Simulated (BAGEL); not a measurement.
**HF/STO-3G (density fitting with cc-pvqz-jkfit) run of Si4H10 (SMILES [SiH3][SiH]([SiH3])[SiH3])**

What is the vertical ionisation energy of Si4H10 at HF/STO-3G (density fitting with cc-pvqz-jkfit)? 

Program for the calculation: BAGEL 1.2.2.

2 further runs of the same task are left out: 2 set aside as unsound or not needed.

## 1. Starting point

The species is Si4H10 (14 atoms), meant as a singlet with charge 0. As SMILES, `[SiH3][SiH]([SiH3])[SiH3]`. The shape is that of a PBE0-D4/def2-TZVP optimisation.

Bond lengths: Si1–Si2 2.337 Å, Si2–Si3 2.337 Å, Si2–Si4 2.337 Å, Si1–H5 1.488 Å, Si1–H6 1.488 Å, Si1–H7 1.488 Å, Si2–H8 1.492 Å, Si3–H9 1.488 Å, Si3–H10 1.488 Å, Si3–H11 1.488 Å, Si4–H12 1.488 Å, Si4–H13 1.488 Å, Si4–H14 1.488 Å. Some angles: Si1–Si2–Si3 109.6°, Si1–Si2–Si4 109.6°, Si3–Si2–Si4 109.6°, Si1–Si2–H8 109.3°, Si3–Si2–H8 109.3°, Si4–Si2–H8 109.3°, Si2–Si1–H5 110.8°, Si2–Si1–H6 110.8°, Si2–Si1–H7 109.2°, Si2–Si3–H9 109.2°.

## 2. The energy at HF/STO-3G (density fitting with cc-pvqz-jkfit)

File hf.json:

```json
{ "bagel" : [

{
  "title" : "molecule",
  "basis" : "sto-3g",
  "df_basis" : "cc-pvqz-jkfit",
  "angstrom" : true,
  "geometry" : [
    { "atom" : "Si", "xyz" : [   -1.586600,    0.449770,   -1.468220 ] },
    { "atom" : "Si", "xyz" : [   -0.437700,   -0.033320,    0.509060 ] },
    { "atom" : "Si", "xyz" : [    1.124000,    1.651140,    0.941090 ] },
    { "atom" : "Si", "xyz" : [    0.660040,   -2.085920,    0.297480 ] },
    { "atom" : "H", "xyz" : [   -2.588800,   -0.607930,   -1.768740 ] },
    { "atom" : "H", "xyz" : [   -2.287510,    1.758070,   -1.365710 ] },
    { "atom" : "H", "xyz" : [   -0.615640,    0.517850,   -2.593590 ] },
    { "atom" : "H", "xyz" : [   -1.409520,   -0.107160,    1.639330 ] },
    { "atom" : "H", "xyz" : [    2.091010,    1.722300,   -0.187470 ] },
    { "atom" : "H", "xyz" : [    1.875310,    1.366450,    2.193260 ] },
    { "atom" : "H", "xyz" : [    0.452630,    2.971990,    1.075490 ] },
    { "atom" : "H", "xyz" : [    1.404530,   -2.417500,    1.542160 ] },
    { "atom" : "H", "xyz" : [    1.628750,   -2.008150,   -0.829180 ] },
    { "atom" : "H", "xyz" : [   -0.310500,   -3.177580,    0.015050 ] }
  ]
},
{
  "title" : "hf"
},
{
  "title" : "print",
  "file" : "orbitals.molden",
  "orbitals" : true
}

]}
```

Run with:

```
$ BAGEL_NUM_THREADS=1 BAGEL hf.json > hf.out
```

Log:

```text
* using 1 threads per process

  ===============================================================
  ===============================================================

  *** Geometry ***

  { "atom" : "Si", "xyz" : [     -2.998239,      0.849942,     -2.774534 ] },
  { "atom" : "Si", "xyz" : [     -0.827133,     -0.062966,      0.961984 ] },
  { "atom" : "Si", "xyz" : [      2.124052,      3.120202,      1.778402 ] },
  { "atom" : "Si", "xyz" : [      1.247295,     -3.941818,      0.562156 ] },
  { "atom" : "H", "xyz" : [     -4.892123,     -1.148821,     -3.342434 ] },
  { "atom" : "H", "xyz" : [     -4.322767,      3.322271,     -2.580818 ] },
  { "atom" : "H", "xyz" : [     -1.163391,      0.978595,     -4.901175 ] },
  { "atom" : "H", "xyz" : [     -2.663607,     -0.202503,      3.097885 ] },
  { "atom" : "H", "xyz" : [      3.951436,      3.254675,     -0.354267 ] },
  { "atom" : "H", "xyz" : [      3.543822,      2.582216,      4.144661 ] },
  { "atom" : "H", "xyz" : [      0.855347,      5.616247,      2.032382 ] },
  { "atom" : "H", "xyz" : [      2.654177,     -4.568413,      2.914260 ] },
  { "atom" : "H", "xyz" : [      3.077891,     -3.794854,     -1.566923 ] },
  { "atom" : "H", "xyz" : [     -0.586760,     -6.004756,      0.028440 ] },

  Number of auxiliary basis functions:     1102

  Since a DF basis is specified, we compute 2- and 3-index integrals:
    o Being stored without compression. Storage requirement is 0.019 GB

  Number of basis functions:       46
  Number of electrons      :       66

    * METHOD: MOLECULE                             1.88

  *** RHF ***

  === Nuclear Repulsion ===
   328.8362976674

      * DIIS with orbital gradients will be used.

  === RHF iteration (sto-3g) ===
      0      -1148.23307170          0.00492517           0.15
      1      -1148.26214878          0.00106041           0.19
      2      -1148.26353633          0.00022307           0.22
      3      -1148.26360502          0.00001858           0.22
      4      -1148.26360537          0.00000337           0.22
      5      -1148.26360538          0.00000047           0.22
      6      -1148.26360538          0.00000006           0.21
      7      -1148.26360538          0.00000001           0.18
    * SCF iteration converged.

    * Permanent dipole moment:
           (    0.062301,     0.004825,    -0.072455) a.u.

    * METHOD: HF                                   1.90

    * METHOD: PRINT                                0.01

  ===============================================================
```

Run time: 6 s. Hardware: 1 thread of Intel Xeon 6975P-C (Granite Rapids), shared host; peak memory 0.15 GiB.

## 3. The doublet cation

File input.json:

```json
{ "bagel" : [

{
  "title" : "molecule",
  "basis" : "sto-3g",
  "df_basis" : "cc-pvqz-jkfit",
  "angstrom" : true,
  "geometry" : [
    { "atom" : "Si", "xyz" : [   -1.586600,    0.449770,   -1.468220 ] },
    { "atom" : "Si", "xyz" : [   -0.437700,   -0.033320,    0.509060 ] },
    { "atom" : "Si", "xyz" : [    1.124000,    1.651140,    0.941090 ] },
    { "atom" : "Si", "xyz" : [    0.660040,   -2.085920,    0.297480 ] },
    { "atom" : "H", "xyz" : [   -2.588800,   -0.607930,   -1.768740 ] },
    { "atom" : "H", "xyz" : [   -2.287510,    1.758070,   -1.365710 ] },
    { "atom" : "H", "xyz" : [   -0.615640,    0.517850,   -2.593590 ] },
    { "atom" : "H", "xyz" : [   -1.409520,   -0.107160,    1.639330 ] },
    { "atom" : "H", "xyz" : [    2.091010,    1.722300,   -0.187470 ] },
    { "atom" : "H", "xyz" : [    1.875310,    1.366450,    2.193260 ] },
    { "atom" : "H", "xyz" : [    0.452630,    2.971990,    1.075490 ] },
    { "atom" : "H", "xyz" : [    1.404530,   -2.417500,    1.542160 ] },
    { "atom" : "H", "xyz" : [    1.628750,   -2.008150,   -0.829180 ] },
    { "atom" : "H", "xyz" : [   -0.310500,   -3.177580,    0.015050 ] }
  ]
},
{ "title" : "uhf", "charge" : 1, "nopen" : 1 },
{ "title" : "print", "file" : "orbitals.molden", "orbitals" : true }

]}
```

Run with:

```
$ BAGEL_NUM_THREADS=1 BAGEL input.json > input.out
```

Log:

```text
* using 1 threads per process

  ===============================================================
  ===============================================================

  *** Geometry ***

  { "atom" : "Si", "xyz" : [     -2.998239,      0.849942,     -2.774534 ] },
  { "atom" : "Si", "xyz" : [     -0.827133,     -0.062966,      0.961984 ] },
  { "atom" : "Si", "xyz" : [      2.124052,      3.120202,      1.778402 ] },
  { "atom" : "Si", "xyz" : [      1.247295,     -3.941818,      0.562156 ] },
  { "atom" : "H", "xyz" : [     -4.892123,     -1.148821,     -3.342434 ] },
  { "atom" : "H", "xyz" : [     -4.322767,      3.322271,     -2.580818 ] },
  { "atom" : "H", "xyz" : [     -1.163391,      0.978595,     -4.901175 ] },
  { "atom" : "H", "xyz" : [     -2.663607,     -0.202503,      3.097885 ] },
  { "atom" : "H", "xyz" : [      3.951436,      3.254675,     -0.354267 ] },
  { "atom" : "H", "xyz" : [      3.543822,      2.582216,      4.144661 ] },
  { "atom" : "H", "xyz" : [      0.855347,      5.616247,      2.032382 ] },
  { "atom" : "H", "xyz" : [      2.654177,     -4.568413,      2.914260 ] },
  { "atom" : "H", "xyz" : [      3.077891,     -3.794854,     -1.566923 ] },
  { "atom" : "H", "xyz" : [     -0.586760,     -6.004756,      0.028440 ] },

  Number of auxiliary basis functions:     1102

  Since a DF basis is specified, we compute 2- and 3-index integrals:
    o Being stored without compression. Storage requirement is 0.019 GB

  Number of basis functions:       46
  Number of electrons      :       66

    * METHOD: MOLECULE                             1.93

  *** Open-shell HF ***

  === Nuclear Repulsion ===
   328.8362976674

      * DIIS with orbital gradients will be used.

  === UHF iteration (sto-3g) ===
      0      -1147.91911427          0.01705120           0.31
      1      -1147.99652248          0.00364613           0.27
      2      -1148.00033487          0.00088656           0.31
      3      -1148.00075281          0.00031563           0.31
      4      -1148.00086760          0.00007993           0.39
      5      -1148.00088882          0.00003860           0.43
      6      -1148.00089452          0.00002072           0.43
      7      -1148.00089579          0.00000951           0.42
      8      -1148.00089600          0.00000649           0.43
      9      -1148.00089614          0.00000553           0.42
     10      -1148.00089621          0.00000534           0.39
     11      -1148.00089635          0.00000526           0.27
     12      -1148.00089643          0.00000525           0.28
     13      -1148.00089651          0.00000526           0.34
     14      -1148.00089647          0.00000526           0.38
     15      -1148.00089667          0.00000522           0.39
     16      -1148.00089734          0.00000509           0.38
     17      -1148.00089868          0.00000486           0.39
     18      -1148.00090026          0.00000449           0.38
     19      -1148.00090266          0.00000375           0.28
     20      -1148.00090392          0.00000293           0.39
     21      -1148.00090518          0.00001238           0.38
     22      -1148.00090481          0.00002864           0.32
     23      -1148.00090526          0.00001354           0.40
     24      -1148.00090537          0.00000482           0.40
     25      -1148.00090543          0.00000152           0.40
     26      -1148.00090543          0.00000007           0.39
     27      -1148.00090543          0.00000005           0.37
     28      -1148.00090543          0.00000002           0.33
     29      -1148.00090543          0.00000001           0.34
    * SCF iteration converged.

    * S^2 (UHF) is 0.7666

    * Permanent dipole moment:
           (    0.519199,     0.577198,     0.175846) a.u.

    * METHOD: UHF                                 11.24

    * METHOD: PRINT                                0.01

  ===============================================================
```

Run time: 15 s. Hardware: 1 thread of Intel Xeon 6975P-C (Granite Rapids), shared host; peak memory 0.15 GiB.

## 4. Summary of results

Level: HF/STO-3G (density fitting with cc-pvqz-jkfit).

| quantity | value |
| --- | --- |
| singlet Si4H10: total energy | -1148.26361 Eh |
| singlet Si4H10: dipole moment | 0.24 D |
| singlet Si4H10: HOMO energy | -7.96 eV |
| singlet Si4H10: LUMO energy | 9.83 eV |
| singlet Si4H10: HOMO–LUMO gap | 17.79 eV |
| doublet cation: total energy | -1148.00091 Eh |
| doublet cation: ⟨S²⟩ | 0.767 |
| vertical ionisation energy (to the doublet cation) | 7.148 eV |

What this shows: Removing an electron at fixed nuclei costs 7.15 eV (690 kJ/mol). −ε(HOMO) before ionisation, 7.96 eV, is 0.81 eV above this ionisation energy. In a minimal basis such a difference can be off by several eV, whatever the method.
